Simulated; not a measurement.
# Mg3CdTe4: a closer look at a trial structure, part 2 of 2

Aim: for this structure of Mg3CdTe4, get its elastic tensor, locate the band edges and the effective masses and repeat the electronic structure at other levels of theory.

DFT PBE, scalar-relativistic, plane waves, PAW.

**3. Band edges anywhere in the zone**

File input.yaml:

```yaml
crystal:
  lattice:
    - [6.5359786224, 0.0, 0.0]
    - [0.0, 6.5359786224, 0.0]
    - [0.0, 0.0, 6.5359786224]
  atoms:
    - { symbol: Mg, position: [0.0, 0.0, 0.5] }
    - { symbol: Mg, position: [0.0, 0.5, 0.0] }
    - { symbol: Mg, position: [0.5, 0.0, 0.0] }
    - { symbol: Cd, position: [0.5, 0.5, 0.5] }
    - { symbol: Te, position: [0.7531251698, 0.7531251698, 0.7531251698] }
    - { symbol: Te, position: [0.7531251698, 0.2468748302, 0.2468748302] }
    - { symbol: Te, position: [0.2468748302, 0.7531251698, 0.2468748302] }
    - { symbol: Te, position: [0.2468748302, 0.2468748302, 0.7531251698] }
basis:
  ecutwfc: 420
kpoints:
  mp_grid: { grid: [4, 4, 4] }
  band_path: { path: [VBM, CBM], npoints: 2 }
hamiltonian:
  xc: pbe
scf:
  occupations: { method: gaussian, width: 0.02 }
output:
  forces: false
  stress: false
  eigenvalues: true
checkpoint:
  read: start.run
  write: ck
  compress: false
  write_wavefunctions: false
  write_every: 100000
```

Run with:

```bash
$ dft run input.yaml --threads 1 --pin off --max-ram 2560MiB --backend cpu --events-out ev --progress --plain --runs-dir out
```

The log of the run (excerpt; [...] marks lines left out):

```text
Warning: checkpoint.read: basis.xc_grid differs: saved 2, current 1 (points along each axis for each point of the dense box; where the key is left out runs that use forces, runs that use the stress, dielectric runs by a finite field, finite-displacement phonons, runs of [...]
Warning: RAYON_NUM_THREADS=1 ignored (pool sized by the plan → 1); use --threads N
[...]
Pseudopotentials: kind: paw
Pseudopotential: Mg, paw, valence charge 10, recommended cutoff 420 eV (normal), Mg.paw
Pseudopotential: Cd, paw, valence charge 20, recommended cutoff 420 eV (normal), Cd.paw
Pseudopotential: Te, paw, valence charge 16, recommended cutoff 420 eV (normal), Te.paw
Functional definition: PBE
[...]
Crystal: 8 atoms, lattice volume = 279.211 Å³
Basis set: ecut = 420 eV, 5449 PW (Γ)
Bands: 69, of which v1, the nominal top of the filled ones, is band 57 counted from 1 (56 counted from 0)
Symmetry: 24 space group operations
Space group: P-43m (ITA 215), of the structure as read, at distance tolerance 6.5e-5 Å
k-points: 10 of 64 (time reversal used)
[...]
SCF iter   1: F=—  HF=-41951.894852 eV  |F-HF|=—  |Δ(HF+E_count)|=         —  Δρ=5.61e-6  dr2=9.65e-8  ethr=3.02e-7  ⟨swp⟩=6.1  Hψ=5058  notcnv=0
[...]
SCF iter   3: F=-41951.894796 eV  HF=-41951.894796 eV  |F-HF|=1.20e-8  |Δ(HF+E_count)|=   2.64e-8  Δρ=9.14e-7  dr2=3.95e-9  ethr=9.40e-12  ⟨swp⟩=1.6  Hψ=1749  notcnv=0
[...]
NSCF: frozen V_eff on 20 k-points
NSCF: frozen V_eff on 20 k-points
NSCF: frozen V_eff on 20 k-points
NSCF: frozen V_eff on 9 k-points
NSCF: frozen V_eff on 3 k-points
NSCF: frozen V_eff on 3 k-points
NSCF: frozen V_eff on 3 k-points
NSCF: frozen V_eff on 3 k-points
NSCF: frozen V_eff on 3 k-points
NSCF: frozen V_eff on 3 k-points
SCF converged after 3 iterations
Free energy (F): -41951.894796 eV
[...]
E sigma→0 (E₀):  -41951.894796 eV
Fermi energy:    5.636533 eV
[...]
--- Band table (eV; the first three rows and the last of 10) ---
[...]
```

Wall time 2 min (1 thread of Intel Xeon at 2.50GHz (Skylake/Cascade Lake), shared host); peak memory 0.55 GiB.

start.run is the saved state of the run that this one goes on from.

**4. Eigenvalues a small step from each edge**

Changes to input.yaml since step 3:

```diff
@@ -18,3 +18,2 @@
   mp_grid: { grid: [4, 4, 4] }
-  band_path: { path: [VBM, CBM], npoints: 2 }
 hamiltonian:
@@ -27,2 +26,35 @@
   eigenvalues: true
+  eigenstates:
+    kpoints:
+      - [0.0, 0.0, 0.0]
+      - [0.020804666, 0.0, 0.0]
+      - [-0.020804666, 0.0, 0.0]
+      - [0.0, 0.020804666, 0.0]
+      - [0.0, -0.020804666, 0.0]
+      - [0.0, 0.0, 0.020804666]
+      - [0.0, 0.0, -0.020804666]
+      - [0.01471112, 0.01471112, 0.0]
+      - [-0.01471112, -0.01471112, 0.0]
+      - [0.01471112, 0.0, 0.01471112]
+      - [-0.01471112, 0.0, -0.01471112]
+      - [0.0, 0.01471112, 0.01471112]
+      - [0.0, -0.01471112, -0.01471112]
+      - [0.01201158, 0.01201158, 0.01201158]
+      - [-0.01201158, -0.01201158, -0.01201158]
+      - [0.0, 0.0, 0.0]
+      - [0.020804666, 0.0, 0.0]
+      - [-0.020804666, 0.0, 0.0]
+      - [0.0, 0.020804666, 0.0]
+      - [0.0, -0.020804666, 0.0]
+      - [0.0, 0.0, 0.020804666]
+      - [0.0, 0.0, -0.020804666]
+      - [0.01471112, 0.01471112, 0.0]
+      - [-0.01471112, -0.01471112, 0.0]
+      - [0.01471112, 0.0, 0.01471112]
+      - [-0.01471112, 0.0, -0.01471112]
+      - [0.0, 0.01471112, 0.01471112]
+      - [0.0, -0.01471112, -0.01471112]
+      - [0.01201158, 0.01201158, 0.01201158]
+      - [-0.01201158, -0.01201158, -0.01201158]
+    e_range: [-3.275845, 3.275845]
 checkpoint:
```

Run with:

```bash
$ dft run input.yaml --threads 1 --pin off --max-ram 2560MiB --backend cpu --events-out ev --progress --plain --runs-dir out
```

The log of the run:

```text
Warning: checkpoint.read: basis.xc_grid differs: saved 2, current 1 (points along each axis for each point of the dense box; where the key is left out runs that use forces, runs that use the stress, dielectric runs by a finite field, finite-displacement phonons, runs of phonons.displacement_patterns under a GGA or a meta-GGA, phonons by method: dfpt, dielectric runs by the response, runs on support functions, runs on PAW files under a meta-GGA or a hybrid on one, runs at kind: all_electron or under a hybrid on a GGA, runs under a text's formulas of a gradient, and runs on PAW files that evaluate rPW86 or Becke's exchange or LYP's correlation can take a finer level, which can go by the root key accuracy; a number is taken as typed: the saved number, typed, holds this deck to the state's level, where the deck is accepted there); the SCF iterates at this deck's level from the saved density; a trajectory continued from that state goes on on another energy surface; basis.xc_grid: 2, typed and accepted, keeps it on the saved one
Warning: RAYON_NUM_THREADS=1 ignored (pool sized by the plan → 1); use --threads N
[... 10 set-up lines as earlier in the session ...]
Crystal: 8 atoms, lattice volume = 279.211 Å³
Basis set: ecut = 420 eV, 5449 PW (Γ)
Bands: 69, of which v1, the nominal top of the filled ones, is band 57 counted from 1 (56 counted from 0)
[... 2 set-up lines as earlier in the session ...]
k-points: 10 of 64 (time reversal used)
[... 7 set-up lines as earlier in the session ...]
Initial density: read from a saved state, or passed on in memory by an earlier SCF of this step, an earlier step, the calling program or the single point that the run made first
[... 2 set-up lines as earlier in the session ...]
iter 1 solved again at ethr=3.02e-7 eV; its pass at ethr=3.10e-3 eV (dr2=3.44e-4 eV) is discarded
SCF iter   1: F=—  HF=-41951.894852 eV  |F-HF|=—  |Δ(HF+E_count)|=         —  Δρ=5.61e-6  dr2=9.65e-8  ethr=3.02e-7  ⟨swp⟩=6.1  Hψ=5058  notcnv=0
eigensolver tolerance schedule: the retry pair's looser diagonalisation over-reported the residual by 3563.03 of it (diagonalisation noise at 0.53 of the residual, at the tolerance the schedule requests for it); recorded, not acted on — ethr = c·dr2/N_el stays at c = 1.0e-1
preconditioner: auto → Resta (q_TF=auto, 2.350 Å⁻¹)  ε∞=3.4  [insulator: Δε(μ)=1.776 eV  Ē_g=9.393 eV  σ=0.020 eV  W_gap=1.00  n_scr=56 (ndim 8)  ℏωp=14.4 eV  f_vac=0.144  D(μ)=0.00/eV (n_scr^D=0)  ε∞_Penn≈3.4]
SCF iter   2: F=—  HF=-41951.894796 eV  |F-HF|=—  |Δ(HF+E_count)|=   5.63e-5  Δρ=1.80e-6  dr2=1.07e-8  ethr=8.47e-11  ⟨swp⟩=8.1  Hψ=2904  notcnv=0
SCF iter   3: F=-41951.894796 eV  HF=-41951.894796 eV  |F-HF|=1.20e-8  |Δ(HF+E_count)|=   2.64e-8  Δρ=9.14e-7  dr2=3.95e-9  ethr=9.40e-12  ⟨swp⟩=1.6  Hψ=1749  notcnv=0
SCF 1 converged in 3 iterations: F = -41951.894796 eV  dr2 = 3.95e-9
NSCF: frozen V_eff on 30 k-points
SCF converged after 3 iterations
Free energy (F): -41951.894796 eV
Harris-Foulkes:  -41951.894796 eV  (|F-HF|=1.20e-8)
Internal energy: -41951.894796 eV  (E = F + TS)
E sigma→0 (E₀):  -41951.894796 eV
Fermi energy:    5.636533 eV
--- Per-component energies (eV) ---
  E_band       = -2846.972958
  E_kinetic    = 1452.460188
  E_local      = -15828.990736  (includes V_loc(G=0)·N_el)
  E_nonlocal   = -919.084614
  E_hartree    = 7674.144834
  E_xc         = -759.512255
  E_vxc        = -748.626867  (∫ρ·V_xc dr)
  E_paw        = -23613.673505  (= ΣΔE_a)
  E_vpaw       = -2151.022559  (= ΣTr[D̂ρ^β])
  E_aug_tail   = -0.000689  (compensation charges beyond the density's cutoff)
  E_ewald      = -9957.238020
  E_smearing   = -0.000000  (= −TS)
  E_closure    = 0.000000  (closes the sum)
  Σ components = -41951.894796   (vs F -41951.894796, Δ=0.00e0)
--- Band table (eV; the first three rows and the last of 10) ---
  k-point 0: bands = ["-96.8606", "-70.4858", "-70.4858", "-70.4858", "-57.9232", "-57.9232", "-57.9232", "-37.2410", "-37.2410", "-37.2410", "-37.2410", "-37.2410", "-37.2410", "-37.2385", "-37.2385", "-37.2385", "-30.5324", "-30.5316", "-30.5316", "-30.5316", "-30.5195", "-30.5195", "-30.5192", "-30.5192", "-30.5192", "-30.5188", "-30.5188", "-30.5188", "-30.4945", "-30.4945", "-30.4941", "-30.4941", "-30.4941", "-30.4937", "-30.4937", "-30.4937", "-5.5425", "-4.8903", "-4.8903", "-4.8903", "-2.7667", "-2.7667", "-2.7159", "-2.7159", "-2.7159", "1.1638", "1.7106", "1.7106", "3.4672", "3.4672", "3.4672", "3.4881", "3.4881", "3.4881", "4.7485", "4.7485", "4.7485", "6.5243", "7.6197", "7.6197", "7.6197", "7.6240", "8.3494", "8.3494", "9.9930", "9.9930", "9.9930", "13.0214", "13.4543"]
  k-point 1: bands = ["-96.8606", "-70.4858", "-70.4858", "-70.4858", "-57.9232", "-57.9232", "-57.9232", "-37.2410", "-37.2410", "-37.2410", "-37.2410", "-37.2410", "-37.2410", "-37.2385", "-37.2385", "-37.2385", "-30.5323", "-30.5317", "-30.5316", "-30.5316", "-30.5195", "-30.5194", "-30.5192", "-30.5192", "-30.5192", "-30.5189", "-30.5188", "-30.5188", "-30.4944", "-30.4944", "-30.4942", "-30.4941", "-30.4941", "-30.4938", "-30.4937", "-30.4937", "-5.4557", "-4.9927", "-4.8895", "-4.8895", "-2.7664", "-2.7659", "-2.7461", "-2.7121", "-2.7121", "1.3399", "1.8177", "1.9703", "3.1617", "3.2141", "3.3408", "3.3408", "3.6220", "3.6220", "3.9069", "4.5128", "4.5128", "7.4226", "7.9278", "8.1271", "8.2491", "8.2491", "8.7992", "8.9849", "9.4449", "10.4561", "10.4561", "12.1184", "12.3907"]
  k-point 2: bands = ["-96.8606", "-70.4858", "-70.4858", "-70.4858", "-57.9232", "-57.9232", "-57.9232", "-37.2410", "-37.2410", "-37.2410", "-37.2410", "-37.2410", "-37.2410", "-37.2385", "-37.2385", "-37.2385", "-30.5320", "-30.5320", "-30.5316", "-30.5316", "-30.5194", "-30.5193", "-30.5193", "-30.5191", "-30.5191", "-30.5190", "-30.5189", "-30.5189", "-30.4943", "-30.4943", "-30.4942", "-30.4940", "-30.4940", "-30.4940", "-30.4938", "-30.4938", "-5.2618", "-5.2027", "-4.8886", "-4.8886", "-2.7789", "-2.7651", "-2.7612", "-2.7083", "-2.7083", "1.5444", "1.9650", "2.6315", "2.7713", "2.9374", "2.9604", "3.2196", "3.2196", "3.9416", "3.9416", "4.1072", "4.1072", "8.1659", "8.5662", "8.6069", "8.6967", "9.3602", "9.3602", "9.9533", "10.1399", "10.7248", "10.7248", "11.0086", "11.2005"]
  k-point 9: bands = ["-96.8606", "-70.4858", "-70.4858", "-70.4858", "-57.9232", "-57.9232", "-57.9232", "-37.2410", "-37.2410", "-37.2410", "-37.2409", "-37.2409", "-37.2409", "-37.2386", "-37.2385", "-37.2385", "-30.5320", "-30.5317", "-30.5317", "-30.5317", "-30.5193", "-30.5193", "-30.5193", "-30.5193", "-30.5193", "-30.5188", "-30.5188", "-30.5188", "-30.4942", "-30.4942", "-30.4942", "-30.4941", "-30.4941", "-30.4941", "-30.4937", "-30.4937", "-5.0633", "-5.0633", "-5.0633", "-5.0114", "-2.7585", "-2.7585", "-2.7241", "-2.7241", "-2.7241", "1.0354", "1.5048", "1.5048", "1.5048", "4.1823", "4.1823", "4.1823", "4.2360", "4.2360", "4.3973", "4.3973", "4.3973", "6.8571", "7.8062", "7.8062", "7.8062", "10.0936", "10.0936", "10.0936", "10.1233", "10.1233", "10.1233", "10.4495", "10.4495"]
```

Run time: 1.7 min. Hardware: 1 thread of Intel Xeon at 2.50GHz (Skylake/Cascade Lake), shared host; peak memory 0.62 GiB.

The search puts the valence top at k = (0.000, 0.000, 0.000) and the conduction bottom at (0.000, 0.000, 0.000), 1.78 eV apart.

Curvature masses (electron masses; step 0.02 1/Å; n/a where the band is flat or the point is no extremum):

| carrier | band | x | y | z | [110] | [101] | [011] | [111] |
| --- | --- | --- | --- | --- | --- | --- | --- | --- |
| hole | 57 | 0.83 | 0.83 | 0.83 | 6.41 | 6.41 | 6.41 | 1.98 |
| hole | 56 | 0.83 | 0.83 | 0.83 | 0.83 | 0.83 | 0.83 | 1.98 |
| hole | 55 | 0.16 | 0.16 | 0.16 | 0.14 | 0.14 | 0.14 | 0.13 |
| electron | 58 | 0.15 | 0.15 | 0.15 | 0.15 | 0.15 | 0.15 | 0.15 |

Spin-orbit coupling is left out. With atoms this heavy it splits and remixes the bands at the edges, so these masses, of holes above all, would change.

**5. Level of theory: PBE with spin-orbit coupling**

File input.yaml:

```yaml
crystal:
  lattice:
    - [6.5359786224, 0.0, 0.0]
    - [0.0, 6.5359786224, 0.0]
    - [0.0, 0.0, 6.5359786224]
  atoms:
    - { symbol: Mg, position: [0.0, 0.0, 0.5] }
    - { symbol: Mg, position: [0.0, 0.5, 0.0] }
    - { symbol: Mg, position: [0.5, 0.0, 0.0] }
    - { symbol: Cd, position: [0.5, 0.5, 0.5] }
    - { symbol: Te, position: [0.7531251698, 0.7531251698, 0.7531251698] }
    - { symbol: Te, position: [0.7531251698, 0.2468748302, 0.2468748302] }
    - { symbol: Te, position: [0.2468748302, 0.7531251698, 0.2468748302] }
    - { symbol: Te, position: [0.2468748302, 0.2468748302, 0.7531251698] }
basis:
  ecutwfc: 420
kpoints:
  mp_grid: { grid: [4, 4, 4] }
  band_path:
    path:
      - [[0.0, 0.0, 0.0], [0.0, 0.5, 0.0], [0.5, 0.5, 0.0], [0.0, 0.0, 0.0], [0.5, 0.5, 0.5], [0.0, 0.5, 0.0]]
      - [[0.5, 0.5, 0.5], [0.5, 0.5, 0.0]]
    npoints: 10
hamiltonian:
  xc: pbe
scf:
  occupations: { method: gaussian, width: 0.02 }
output:
  forces: true
  stress: true
  eigenvalues: true
  populations: true
  dos: { projected: true, de: 0.02 }
  bader: false
  write_density: true
  write_potential: true
  elf: true
  volumetric_format: npy
magnetization:
  noncollinear: true
  spin_orbit: true
```

Run with:

```bash
$ dft run input.yaml --threads 1 --pin off --max-ram 2560MiB --backend cpu --events-out ev --progress --plain --runs-dir out
```

The log of the run:

```text
Warning: RAYON_NUM_THREADS=1 ignored (pool sized by the plan → 1); use --threads N
[... 1 set-up line as earlier in the session ...]
Pseudopotentials: kind: paw_fr
Pseudopotential: Mg, paw_fr, valence charge 10, recommended cutoff 420 eV (normal), Mg.paw#standard-fr
Pseudopotential: Cd, paw_fr, valence charge 20, recommended cutoff 420 eV (normal), Cd.paw#standard-fr
Pseudopotential: Te, paw_fr, valence charge 16, recommended cutoff 420 eV (normal), Te.paw#standard-fr
[... 5 set-up lines as earlier in the session ...]
non-collinear run that drives no moment, with spin-orbit: no starting moment large enough to seed its density (crystal.atoms[].spin), no starting occupations that ask for one, no magnetisation constraint and no magnetic field, so the semilocal B_xc is pinned to zero
Crystal: 8 atoms, lattice volume = 279.211 Å³
Basis set: ecut = 420 eV, 5449 PW (Γ), exchange–correlation on 90×90×90 points (8 copies of the dense FFT grid, shifted against one another)
Bands: 138, of which v1, the nominal top of the filled ones, is band 114 counted from 1 (113 counted from 0)
Symmetry: 24 space group operations + 24 with time reversal
Magnetic group: BNS 215.71 (UNI 1573), of the structure as read, at distance tolerance 6.5e-5 Å
k-points: 10 of 64 (time reversal used)
Projection manifold: j_resolved (fully-relativistic pseudo-atomic orbitals)
Non-local potential: Mg, projectors of the file, l = 0: 3, l = 1: 4, l = 2: 2
Non-local potential: Cd, projectors of the file, l = 0: 3, l = 1: 4, l = 2: 4, l = 3: 2
Non-local potential: Te, projectors of the file, l = 0: 2, l = 1: 4, l = 2: 4, l = 3: 4
[... 1 set-up line as earlier in the session ...]
PAW one-centre angular grid: Mg, 110 points (default); XC on 96 Gauss nodes
[... 2 set-up lines as earlier in the session ...]
Initial density: superposition of atomic densities (chi_scale 0.1, normalization cell, long waves kept (reshape's long-wave potential 0.01 eV rms))
[... 2 set-up lines as earlier in the session ...]
SCF iter   1: F=—  HF=-41965.808761 eV  |F-HF|=—  |Δ(HF+E_count)|=         —  Δρ=2.67e-2  dr2=1.62e0  dr2_m=0.00e0 (ungated)  ethr=3.10e-3  |M|=0.00e0 ∫|m|=0.00e0 μB  |m|>n=0.0e0 m-floor=0.0e0 τ_xc=0.0e0  β_m=0.30  ⟨swp⟩=10.1  Hψ=7344  notcnv=0  defer=36
preconditioner: auto → Resta (q_TF=auto, 2.350 Å⁻¹)  ε∞=3.4  [insulator: Δε(μ)=1.448 eV  Ē_g=9.333 eV  σ=0.020 eV  W_gap=1.00  n_scr=56 (ndim 8)  ℏωp=14.4 eV  f_vac=0.081  D(μ)=0.00/eV (n_scr^D=0)  ε∞_Penn≈3.4]
spin=Noncollinear: Resta preconditioning applied to the charge; magnetization (m_x, m_y, m_z) channels mix plain (no charge-response kernel on spin).
SCF iter   2: F=—  HF=-41965.593343 eV  |F-HF|=—  |Δ(HF+E_count)|=   2.15e-1  Δρ=1.84e-2  dr2=8.09e-1  dr2_m=0.00e0 (ungated)  ethr=1.42e-3  |M|=0.00e0 ∫|m|=0.00e0 μB  |m|>n=0.0e0 m-floor=0.0e0 τ_xc=0.0e0  β_m=0.61  ⟨swp⟩=2.0  Hψ=1655  notcnv=0  defer=175
SCF iter   3: F=—  HF=-41965.518217 eV  |F-HF|=—  |Δ(HF+E_count)|=   7.51e-2  Δρ=3.13e-3  dr2=4.18e-2  dr2_m=0.00e0 (ungated)  ethr=7.10e-4  |M|=0.00e0 ∫|m|=0.00e0 μB  |m|>n=0.0e0 m-floor=0.0e0 τ_xc=0.0e0  β_m=0.76  ⟨swp⟩=3.4  Hψ=2342  notcnv=0  defer=175
SCF iter   4: F=—  HF=-41965.528483 eV  |F-HF|=—  |Δ(HF+E_count)|=   1.03e-2  Δρ=1.01e-3  dr2=3.11e-3  dr2_m=0.00e0 (ungated)  ethr=3.67e-5  |M|=0.00e0 ∫|m|=0.00e0 μB  |m|>n=0.0e0 m-floor=0.0e0 τ_xc=0.0e0  β_m=0.75  ⟨swp⟩=2.9  Hψ=1770  notcnv=0  defer=173
SCF iter   5: F=—  HF=-41965.530252 eV  |F-HF|=—  |Δ(HF+E_count)|=   1.77e-3  Δρ=4.00e-4  dr2=6.47e-4  dr2_m=0.00e0 (ungated)  ethr=2.72e-6  |M|=0.00e0 ∫|m|=0.00e0 μB  |m|>n=0.0e0 m-floor=0.0e0 τ_xc=0.0e0  β_m=0.87  ⟨swp⟩=2.0  Hψ=2453  notcnv=0  defer=173
SCF iter   6: F=—  HF=-41965.531248 eV  |F-HF|=—  |Δ(HF+E_count)|=   9.96e-4  Δρ=1.40e-4  dr2=8.11e-5  dr2_m=0.00e0 (ungated)  ethr=5.67e-7  |M|=0.00e0 ∫|m|=0.00e0 μB  |m|>n=0.0e0 m-floor=0.0e0 τ_xc=0.0e0  β_m=0.93  ⟨swp⟩=2.0  Hψ=2598  notcnv=0  defer=173
SCF iter   7: F=—  HF=-41965.531364 eV  |F-HF|=—  |Δ(HF+E_count)|=   1.16e-4  Δρ=4.51e-5  dr2=8.60e-6  dr2_m=0.00e0 (ungated)  ethr=7.11e-8  |M|=0.00e0 ∫|m|=0.00e0 μB  |m|>n=0.0e0 m-floor=0.0e0 τ_xc=0.0e0  β_m=0.89  ⟨swp⟩=2.0  Hψ=2284  notcnv=0  defer=173
SCF iter   8: F=—  HF=-41965.531378 eV  |F-HF|=—  |Δ(HF+E_count)|=   1.44e-5  Δρ=1.45e-5  dr2=8.70e-7  dr2_m=0.00e0 (ungated)  ethr=7.54e-9  |M|=0.00e0 ∫|m|=0.00e0 μB  |m|>n=0.0e0 m-floor=0.0e0 τ_xc=0.0e0  β_m=0.95  ⟨swp⟩=2.0  Hψ=2027  notcnv=0  defer=173
SCF iter   9: F=-41965.531381 eV  HF=-41965.531381 eV  |F-HF|=7.08e-8  |Δ(HF+E_count)|=   2.46e-6  Δρ=2.85e-6  dr2=3.12e-8  dr2_m=0.00e0 (ungated)  ethr=8.77e-11  |M|=0.00e0 ∫|m|=0.00e0 μB  |m|>n=0.0e0 m-floor=0.0e0 τ_xc=0.0e0  ⟨swp⟩=16.0  Hψ=11954  notcnv=0
SCF 1 converged in 9 iterations: F = -41965.531381 eV  dr2 = 3.12e-8
NSCF: frozen V_eff on 62 k-points
```

It took 16 min on 1 thread of Intel Xeon at 2.50GHz (Skylake/Cascade Lake), shared host.

Time ran out before the run ended; nothing from it is used below.

**6. Results**

This closing draws on all 2 parts.

| quantity | value |
| --- | --- |
| C11, C12, C44 (relaxed-ion) | 45, 29, 18 GPa |
| B, G, E (Hill) (relaxed-ion) | 34, 13, 34 GPa |
| Poisson ratio (relaxed-ion) | 0.34 |
| Debye temperature | 179 K |
| largest piezoelectric component e, in size (relaxed-ion) | 0.06 C/m² |
| gap over the zone | 1.78 eV, direct |
| valence top, conduction bottom (fractional k) | (0.000, 0.000, 0.000), (0.000, 0.000, 0.000) |
| hole masses | 0.13 to 6.41 m0 along the directions sampled |
| electron masses | 0.15 to 0.15 m0 along the directions sampled |

**Reading.** The tensor is positive definite (least eigenvalue 16 GPa), so the crystal resists every homogeneous strain. By Pugh's rule of thumb B/G = 2.70 (over 1.75) points to a ductile solid (a rule drawn from metals; insulators like this are brittle in practice); Young's modulus ranges from about 22 to 45 GPa with direction. Lacking a centre of inversion, it is piezoelectric, with |d| up to 3.2 pC/N. The curvatures give 0.15 m0 for electrons and 0.13 to 6.41 m0 for holes. These cover the sampled directions only. Unless an input says otherwise, these runs have no spin-orbit coupling; with Te it would split and shift bands.
